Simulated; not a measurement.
# FH3O2Si: atomisation energy

How much energy holds FH3O2Si together? A script is to give an atomisation energy; the system is FH3O2Si. SMILES: O[SiH](O)F.

All numbers are computed with an electronic-structure code, driven from Python. Level of theory: r2SCAN0/def2-TZVP.

**1. The system**

Bond lengths: O1–Si2 1.620 Å, Si2–O3 1.616 Å, Si2–F4 1.558 Å, O1–H5 1.033 Å, Si2–H6 1.457 Å, O3–H7 0.993 Å. Angles: O1–Si2–O3 107.2°, O1–Si2–F4 108.6°, O1–Si2–H6 110.2°, O3–Si2–F4 105.6°, O3–Si2–H6 112.0°, F4–Si2–H6 113.0°, Si2–O1–H5 112.7°, Si2–O3–H7 117.4°.

The script holds or builds the structure itself.

**2. Script**

The input, fh3o2si.py:

```python
"""Energy to split FH3O2Si into its atoms."""

from collections import Counter

import dft as az


def total_energy(molecule, charge=0, unpaired=0):
    calc = (
        molecule.calculation()
        .basis(gaussian="def2-TZVP")
        .functional("r2scan0")
    )
    if charge:
        calc = calc.charge(charge)
    if unpaired:
        calc = calc.spin("collinear", total=unpaired)
    return calc.run().report["free_energy_ev"]

geometry_ang = [
    ("O", (-0.1432, 0.3498, -1.3109)),
    ("Si", (-0.1716, -0.3607, 0.1445)),
    ("O", (1.327, -0.2831, 0.7445)),
    ("F", (-1.052, 0.4995, 1.1002)),
    ("H", (-1.0192, 0.8518, -1.5273)),
    ("H", (-0.64, -1.7353, 0.0235)),
    ("H", (1.7603, 0.61, 0.7797)),
]
fh3o2si = az.Crystal.molecule()
for symbol, xyz in geometry_ang:
    fh3o2si = fh3o2si.atom(symbol, xyz)

# Hund ground states
unpaired = {"O": 2, "Si": 2, "F": 1, "H": 1}
counts = Counter(site.symbol for site in fh3o2si.cartesian_sites)
atom_energy = {s: total_energy(az.Crystal.molecule().atom(s, (0, 0, 0)), 0, unpaired[s]) for s in counts}
whole = total_energy(fh3o2si, 0, 0)
for s, e in atom_energy.items():
    print(f"{s:2s} x{counts[s]}  {e:14.5f} eV")
print(f"FH3O2Si: {whole:.5f} eV")
split = sum(counts[s] * e for s, e in atom_energy.items()) - whole
print(f"atomisation energy (no zero-point term): {23.060548 * split:.1f} kcal/mol, {split / sum(counts.values()):.3f} eV an atom")
```

**3. The calls as engine input**

The engine receives this input (first run):

```yaml
crystal:
  periodic: [false, false, false]
  atoms:
    - { symbol: O, position_ang: [0.0, 0.0, 0.0] }
basis:
  gaussian:
    orbitals: def2-TZVP
hamiltonian:
  xc: r2scan0
magnetization:
  spin_polarized: true
  initial_magnetization: 2.0
```

**4. The run**

Launch:

```console
python fh3o2si.py
```

What it wrote:

```text
O  x2     -2042.38751 eV
Si x1     -7873.33412 eV
F  x1     -2713.54478 eV
H  x3       -13.60215 eV
FH3O2Si: -14740.44849 eV
atomisation energy (no zero-point term): 645.4 kcal/mol, 3.998 eV an atom
```

It took 11 s on 1 thread of Arm Neoverse V1, shared host; peak memory 0.32 GiB.

**5. Inputs of later runs**

The engine's inputs for some of the other runs:

Run 2, against run 1:

```diff
@@ -4 +4 @@
-    - { symbol: O, position_ang: [0.0, 0.0, 0.0] }
+    - { symbol: Si, position_ang: [0.0, 0.0, 0.0] }
```

Run 3, against run 1:

```diff
@@ -4 +4 @@
-    - { symbol: O, position_ang: [0.0, 0.0, 0.0] }
+    - { symbol: F, position_ang: [0.0, 0.0, 0.0] }
@@ -12 +12 @@
-  initial_magnetization: 2.0
+  initial_magnetization: 1.0
```

Run 5, against run 1:

```diff
@@ -4 +4,7 @@
-    - { symbol: O, position_ang: [0.0, 0.0, 0.0] }
+    - { symbol: O, position_ang: [-0.1432, 0.3498, -1.3109] }
+    - { symbol: Si, position_ang: [-0.1716, -0.3607, 0.1445] }
+    - { symbol: O, position_ang: [1.327, -0.2831, 0.7445] }
+    - { symbol: F, position_ang: [-1.052, 0.4995, 1.1002] }
+    - { symbol: H, position_ang: [-1.0192, 0.8518, -1.5273] }
+    - { symbol: H, position_ang: [-0.64, -1.7353, 0.0235] }
+    - { symbol: H, position_ang: [1.7603, 0.61, 0.7797] }
@@ -10,3 +15,0 @@
-magnetization:
-  spin_polarized: true
-  initial_magnetization: 2.0
```

Lines on the test bed's own set-up are left out of the output.

**6. Run by run**

One row for each of the 5 runs:

| run | system | unpaired or total moment | energy (eV) | <S²> | SCF cycles | CPU time (s) |
| --- | --- | --- | --- | --- | --- | --- |
| 1 | O | 2 | -2042.3875 | 2.01 | 12 | 0.55 |
| 2 | Si | 2 | -7873.3341 | 2.01 | 12 | 0.91 |
| 3 | F | 1 | -2713.5448 | 0.75 | 12 | 0.55 |
| 4 | H | 1 | -13.6022 | 0.75 | 8 | 0.31 |
| 5 | FH3O2Si | not set | -14740.4485 | 0.00 | 16 | 7.8 |

Totals carry meaning only in balanced differences at one level of theory.

**7. Outcome**

| quantity | value |
| --- | --- |
| atomisation energy, no zero point | 645.4 kcal/mol |
| runs compared | 5 |

Zero-point motion and spin-orbit terms of the atoms are left out, and both would lower it. 645.4 kcal/mol from the electronic energies, without the zero-point term. The geometry is a force-field or estimated start, not a minimum of this method, and the basis set is short of its limit. All parts are taken at fixed geometry, without zero-point energy.
